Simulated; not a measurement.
# TeS2: what a guessed cell relaxes into, part 2 of 2

Aim: relax a trial structure of TeS2 and see where it ends.

DFT PBE, scalar-relativistic, plane waves, PAW. The steps go on from the part before.

**4. Final relaxation**

The end of the coarse run is made exact in the group found at a tolerance of 0.06 Å and reduced to its primitive cell.

Input file input.yaml:

```yaml
crystal:
  lattice:
    - [0.0, 3.277148241, 3.277148241]
    - [3.277148241, 0.0, 3.277148241]
    - [3.277148241, 3.277148241, 0.0]
  atoms:
    - { symbol: Te, position: [0.0, 0.0, 0.0] }
    - { symbol: S, position: [0.75, 0.75, 0.75] }
    - { symbol: S, position: [0.25, 0.25, 0.25] }
basis:
  ecutwfc: 420
kpoints:
  mp_grid: { grid: [12, 12, 12] }
hamiltonian:
  xc: pbe
scf:
  occupations: { method: gaussian, width: 0.1 }
output:
  forces: true
  stress: true
  eigenvalues: true
  write_density: true
  write_potential: true
  elf: true
  volumetric_format: npy
relax:
  adjacent_minimum: "off"
  f_tol: 0.01
  max_steps: 80
  cell: { stress_tol: 0.05 }
```

Command:

```
$ dft run input.yaml --threads 1 --pin off --max-ram 2048MiB --backend cpu --events-out ev --progress --plain --runs-dir out
```

The program printed:

```text
Warning: RAYON_NUM_THREADS=1 ignored (pool sized by the plan → 1); use --threads N
Engine: dft, x86_64-unknown-linux-gnu
Pseudopotentials: kind: paw
Pseudopotential: Te, paw, valence charge 16, recommended cutoff 420 eV (normal), Te.paw
Pseudopotential: S, paw, valence charge 6, recommended cutoff 420 eV (normal), S.paw
Functional definition: PBE
  parameter kappa = 0.804
  parameter beta = 0.06672455060314922
  exchange = pbe_x(kappa = kappa, mu = beta*pi^2/3)
  correlation = pbe_c(beta = beta)
Crystal: 3 atoms, lattice volume = 70.391 Å³
Basis set: ecut = 420 eV, 1363 PW (Γ), exchange–correlation on 64×64×64 points (8 copies of the dense FFT grid, shifted against one another)
Bands: 18, of which v1, the nominal top of the filled ones, is band 14 counted from 1 (13 counted from 0)
Symmetry: 48 space group operations
Space group: Fm-3m (ITA 225), of the structure as read, at distance tolerance 4.1e-5 Å
k-points: 72 of 1728
Non-local potential: Te, projectors of the file, l = 0: 2, l = 1: 2, l = 2: 2, l = 3: 2
Non-local potential: S, projectors of the file, l = 0: 2, l = 1: 2, l = 2: 2
PAW form: soft (Blöchl's): semilocal exchange-correlation on the pseudo side does not see the compensation charge
PAW one-centre angular grid: Te, 590 points (default); XC on 64 Gauss nodes
PAW one-centre angular grid: S, 110 points (default); XC on 64 Gauss nodes
Initial density: superposition of atomic densities (neutral atoms: chi_scale 0, normalization atom), corrected by the library's trained network
Initial wavefunctions: pseudopotential atomic-orbital guess
Functional: x = pbe(κ = 0.804, μ = 0.2195149727645171), c = pbe(β = 0.06672455060314922)
SCF iter   1: F=—  HF=-8782.871973 eV  |F-HF|=—  |Δ(HF+E_count)|=         —  Δρ=4.26e-3  dr2=2.61e-2  ethr=1.77e-3  ⟨swp⟩=6.2  Hψ=6903  notcnv=0
preconditioner: auto → LDOS  [metal: Δε(μ)=0.020 eV  Ē_g=8.830 eV  σ=0.100 eV  W_gap=0.11  n_scr=14 (ndim 8)  ℏωp=18.8 eV  f_vac=0.047  D(μ)=1.11/eV (n_scr^D=8)  β→1.0]
SCF iter   2: F=—  HF=-8782.870324 eV  |F-HF|=—  |Δ(HF+E_count)|=   1.65e-3  Δρ=3.14e-3  dr2=1.60e-2  ethr=9.33e-5  ⟨swp⟩=2.1  Hψ=2738  notcnv=0
SCF iter   3: F=—  HF=-8782.866314 eV  |F-HF|=—  |Δ(HF+E_count)|=   4.01e-3  Δρ=2.12e-4  dr2=1.59e-5  ethr=5.72e-5  ⟨swp⟩=2.5  Hψ=1830  notcnv=0
SCF iter   4: F=—  HF=-8782.866335 eV  |F-HF|=—  |Δ(HF+E_count)|=   2.12e-5  Δρ=4.43e-5  dr2=9.33e-7  ethr=5.68e-8  ⟨swp⟩=2.3  Hψ=2363  notcnv=0
SCF iter   5: F=—  HF=-8782.866336 eV  |F-HF|=—  |Δ(HF+E_count)|=   6.99e-7  Δρ=1.13e-5  dr2=1.61e-7  ethr=3.33e-9  ⟨swp⟩=2.0  Hψ=2272  notcnv=0
SCF iter   6: F=-8782.866336 eV  HF=-8782.866336 eV  |F-HF|=2.02e-9  |Δ(HF+E_count)|=   1.13e-8  Δρ=1.13e-6  dr2=1.03e-9  ethr=3.57e-10  ⟨swp⟩=10.8  Hψ=9470  notcnv=0
SCF 1 converged in 6 iterations: F = -8782.866336 eV  dr2 = 1.03e-9
relax step   1: F+E_penalty+E_count = -8782.86633613 eV  Δ(F+E_penalty+E_count) = +0.000e0 eV  max|allowed force component| = 5.551e-17 eV/Å  Δτ_max = 0.0000 Å  P = -0.012 GPa  Ω = 70.391 Å³  (6 SCF iters, dr2 threshold 1.00e-7 eV, accepted)
Initial density: handed on by an earlier stage of this run
Initial wavefunctions: pseudopotential atomic-orbital guess (no wavefunctions were taken with the density)
iter 1 solved again at ethr=2.01e-7 eV; its pass at ethr=3.10e-3 eV (dr2=5.64e-5 eV) is discarded
SCF iter   1: F=—  HF=-8782.866374 eV  |F-HF|=—  |Δ(HF+E_count)|=         —  Δρ=1.60e-6  dr2=1.42e-9  ethr=2.01e-7  ⟨swp⟩=3.0  Hψ=10567  notcnv=0
eigensolver tolerance schedule: the retry pair's looser diagonalisation over-reported the residual by 39758.67 of it (diagonalisation noise at an unbounded share of the residual, at the tolerance the schedule requests for it); recorded, not acted on — ethr = c·dr2/N_el stays at c = 1.0e-1
preconditioner: auto → LDOS  [metal: Δε(μ)=0.059 eV  Ē_g=8.809 eV  σ=0.100 eV  W_gap=0.32  n_scr=14 (ndim 8)  ℏωp=18.8 eV  f_vac=0.051  D(μ)=1.12/eV (n_scr^D=8)  β→1.0]
SCF iter   2: F=—  HF=-8782.866336 eV  |F-HF|=—  |Δ(HF+E_count)|=   3.76e-5  Δρ=1.23e-6  dr2=7.69e-10  ethr=5.06e-12  ⟨swp⟩=3.8  Hψ=3530  notcnv=0
SCF iter   3: F=—  HF=-8782.866336 eV  |F-HF|=—  |Δ(HF+E_count)|=  1.56e-10  Δρ=4.18e-7  dr2=4.89e-11  ethr=2.74e-12  ⟨swp⟩=2.3  Hψ=2043  notcnv=0
SCF iter   4: F=-8782.866336 eV  HF=-8782.866336 eV  |F-HF|=1.27e-11  |Δ(HF+E_count)|=  9.64e-11  Δρ=1.60e-7  dr2=1.52e-11  ethr=1.00e-12  ⟨swp⟩=7.9  Hψ=7271  notcnv=0
SCF 2 converged in 4 iterations: F = -8782.866336 eV  dr2 = 1.52e-11
relax step   2: F+E_penalty+E_count = -8782.86633613 eV  Δ(F+E_penalty+E_count) = -9.532e-10 eV  max|allowed force component| = 1.542e-17 eV/Å  Δτ_max = 0.0000 Å  P = -0.012 GPa  Ω = 70.391 Å³  stress off target by 1.21e-2 GPa  SCF on the basis re-selected at this cell (its energy is not comparable with the rows above)  (4 SCF iters)
basis re-selected at this cell: Δ(F+E_penalty+E_count) = -9.532e-10 eV, ΔP = -0.000 GPa vs the last step (what re-selecting the basis moved, of the pressure what is left beyond the Pulay correction that the steps carried, after the strain that the cell walked since its last selection, with what the two solves' SCF thresholds leave and, on support functions, any second-order correction that the steps lacked; it is no measure of the basis error at this ecutwfc). This SCF's stress stands 1.21e-2 GPa from its target on what of the cell is left free (relax.cell.stress_tol is 5.00e-2 GPa) and its largest allowed force component is 1.54e-17 eV/Å (relax.f_tol is 1.00e-2 eV/Å): within both
SCF converged after 4 iterations
Free energy (F): -8782.866336 eV
Harris-Foulkes:  -8782.866336 eV  (|F-HF|=1.27e-11)
Internal energy: -8782.860738 eV  (E = F + TS)
E sigma→0 (E₀):  -8782.863537 eV
Entropy (-TS):   -0.005598 eV (-1.866 meV/atom)
Fermi energy:    7.835027 eV
--- Per-component energies (eV) ---
  E_band       = -272.094069
  E_kinetic    = 390.513818
  E_local      = -1585.558922  (includes V_loc(G=0)·N_el)
  E_nonlocal   = -253.367677
  E_hartree    = 920.431960
  E_xc         = -317.008590
  E_vxc        = -276.903488  (∫ρ·V_xc dr)
  E_paw        = -5861.464406  (= ΣΔE_a)
  E_vpaw       = -387.641698  (= ΣTr[D̂ρ^β])
  E_aug_tail   = -0.000195  (compensation charges beyond the density's cutoff)
  E_ewald      = -2076.406727
  E_smearing   = -0.005598  (= −TS)
  E_closure    = 0.000000  (closes the sum)
  Σ components = -8782.866336   (vs F -8782.866336, Δ=0.00e0)
--- Forces (eV/Å), atoms counted from 1 ---
  atom   1  Te    -0.00000000     0.00000000    -0.00000000
  atom   2  S      0.00000000     0.00000000     0.00000000
  atom   3  S      0.00000000     0.00000000    -0.00000000
  max |Σ_I F_I| component: 2.78e-17 eV/Å
--- Stress (GPa, compression-positive) ---
       -0.012061      -0.000000      -0.000000
       -0.000000      -0.012061       0.000000
        0.000000       0.000000      -0.012061
  P = ⅓ Tr σ = -0.0121 GPa (-0.121 kbar)
--- Band table (eV; the first three rows and the last of 72) ---
  k-point 0: bands = ["-30.5595", "-30.5595", "-30.5463", "-30.5463", "-30.5463", "-7.2689", "-3.1590", "-0.5146", "4.4695", "4.4695", "4.4695", "4.5093", "4.5093", "4.5093", "8.5489", "8.5489", "8.5489", "13.2074"]
  k-point 1: bands = ["-30.5596", "-30.5596", "-30.5463", "-30.5463", "-30.5463", "-7.2130", "-3.2064", "-0.6818", "3.9565", "4.1401", "4.1401", "4.8277", "4.8277", "5.3151", "8.5218", "8.5673", "8.5673", "13.3752"]
  k-point 2: bands = ["-30.5595", "-30.5595", "-30.5463", "-30.5462", "-30.5462", "-7.0472", "-3.3543", "-1.1052", "3.7518", "3.8236", "3.8236", "5.0959", "5.0959", "6.2565", "8.5319", "8.6638", "8.6638", "13.8310"]
  k-point 71: bands = ["-30.5596", "-30.5594", "-30.5462", "-30.5462", "-30.5456", "-4.5551", "-4.5551", "-4.3543", "1.7601", "3.9101", "3.9101", "5.9832", "7.6078", "7.7851", "9.2673", "9.9466", "9.9466", "14.4101"]
--- Relaxed structure (1 steps of the walk, 1 accepted, 1 SCFs on fresh bases) ---
  F+E_penalty+E_count = -8782.86633613 eV   max|allowed force component| = 1.542e-17 eV/Å   (the final SCF, on the basis selected at the relaxed cell)
  cell:  # Å, volume = 70.3912 Å³
    - [0.0, 3.277148241, 3.277148241]
    - [3.277148241, 0.0, 3.277148241]
    - [3.277148241, 3.277148241, 0.0]
  atoms:
    - { symbol: Te, position: [0.0, 0.0, 0.0] }
    - { symbol: S, position: [0.75, 0.75, 0.75] }
    - { symbol: S, position: [0.25, 0.25, 0.25] }
```

It took 10 s on 1 thread of Intel Xeon Platinum 8375C at 2.90GHz (Ice Lake), shared host; peak memory 0.43 GiB.

Step by step:

```csv
step,energy from step 1 (eV/cell),largest force component (eV/Å),pressure (GPa),volume (Å³)
1,0.0000,0.0000,-0.01,70.39
2,0.0000,0.0000,-0.01,70.39
```

Step 1 is the start. Step 2 repeats the geometry before it on a plane-wave basis chosen anew for that cell, so its energy need not be comparable with the rows above.

Lengths and angles in the start's conventional setting:

|  | before | after | change |
| --- | --- | --- | --- |
| a (Å) | 6.554 | 6.554 | 0.0 % |
| b (Å) | 6.554 | 6.554 | 0.0 % |
| c (Å) | 6.554 | 6.554 | 0.0 % |
| volume (Å³/atom) | 23.46 | 23.46 | 0.0 % |
| shortest distance (Å) | 2.838 | 2.838 | 0.0 % |
| space group (0.01 Å) | Fm-3m | Fm-3m | same |

Forces and stress were held to the start's 48 operations: a distortion of lower symmetry was not tested.

Axes a, b and c in the maps are those of this run's conventional cell (a, b, c = 6.554, 6.554, 6.554 Å).

Density in a lattice plane of the grid's cell (edges 6.55 and 6.55 Å, at 0.250 of the third edge), which holds S.

Ten even steps from '0' (0.08 e/Å³) to '9' (1.07 e/Å³):
```
000001110000000001110000
000123432100000123432100
001369996310001369996310
002699799620002699799620
002796169720002796169720
002699799620002699799620
001369996310001369996310
000123432100000123432100
000001110000000001110000
000000000000000000000000
000001110000000001110000
000123432100000123432100
001369996310001369996310
002699799620002699799620
002796169720002796169720
002699799620002699799620
001369996310001369996310
000123432100000123432100
000001110000000001110000
000000000000000000000000
```
Columns run along the first of these edges and rows up along the second, over one cell in 24 and 20 even steps from the bottom left corner. Atoms in the plane (fractional): S at (0.25, 0.75), S at (0.75, 0.25), S at (0.25, 0.25), S at (0.75, 0.75).

ELF in the same plane.

Values, 12 rows by 12 columns:
```
0.10 0.23 0.58 0.69 0.58 0.23 0.11 0.23 0.58 0.69 0.58 0.23
0.09 0.58 0.84 0.71 0.85 0.58 0.09 0.58 0.84 0.71 0.85 0.58
0.09 0.69 0.71 0.01 0.71 0.69 0.09 0.69 0.71 0.01 0.71 0.69
0.09 0.58 0.85 0.71 0.84 0.58 0.09 0.58 0.85 0.71 0.84 0.58
0.10 0.23 0.58 0.69 0.58 0.23 0.11 0.23 0.58 0.69 0.58 0.23
0.13 0.10 0.09 0.09 0.09 0.10 0.13 0.11 0.09 0.09 0.09 0.11
0.11 0.23 0.58 0.69 0.58 0.23 0.10 0.23 0.58 0.69 0.58 0.23
0.09 0.58 0.84 0.71 0.85 0.58 0.09 0.58 0.84 0.71 0.85 0.58
0.09 0.69 0.71 0.01 0.71 0.69 0.09 0.69 0.71 0.01 0.71 0.69
0.09 0.58 0.85 0.71 0.84 0.58 0.09 0.58 0.85 0.71 0.84 0.58
0.11 0.23 0.58 0.69 0.58 0.23 0.10 0.23 0.58 0.69 0.58 0.23
0.13 0.11 0.09 0.09 0.09 0.11 0.13 0.10 0.09 0.09 0.09 0.10
```
Columns run along the first of these edges and rows up along the second, over one cell in 12 and 12 even steps from the bottom left corner. Atoms in the plane (fractional): S at (0.25, 0.75), S at (0.75, 0.25), S at (0.25, 0.25), S at (0.75, 0.75).

Both are smooth fields of the valence electrons: close to the nuclei they are not physical.

Maxima of ELF outside the ion cores: 0.88 in the shell around S, 0.8 Å from S; 0.48 in the shell around Te, 0.9 Å from Te.

**5. What came out**

This closing draws on all 2 parts. Changes of volume or cell count from the first structure of part 1.

| quantity | value |
| --- | --- |
| symmetry at the end (tolerance 0.05 Å) | space group Fm-3m (No. 225) |
| conventional cell | a = 6.554 Å, b = 6.554 Å, c = 6.554 Å, α = 90.00°, β = 90.00°, γ = 90.00° |
| volume | 23.46 Å³/atom |
| energy over the elements | +0.40 eV/atom |
| gap on the mesh | none (metal) |

**Reading.** The symmetry goes from space group I4/mmm (No. 139) to space group Fm-3m (No. 225), and the volume per atom shrinks by 13.2 % from the first guess. With a positive formation energy it can't be a ground state. No finished test with a distortion of lower symmetry is shown, so the end may be a saddle point. The runs treat Te without spin-orbit coupling.
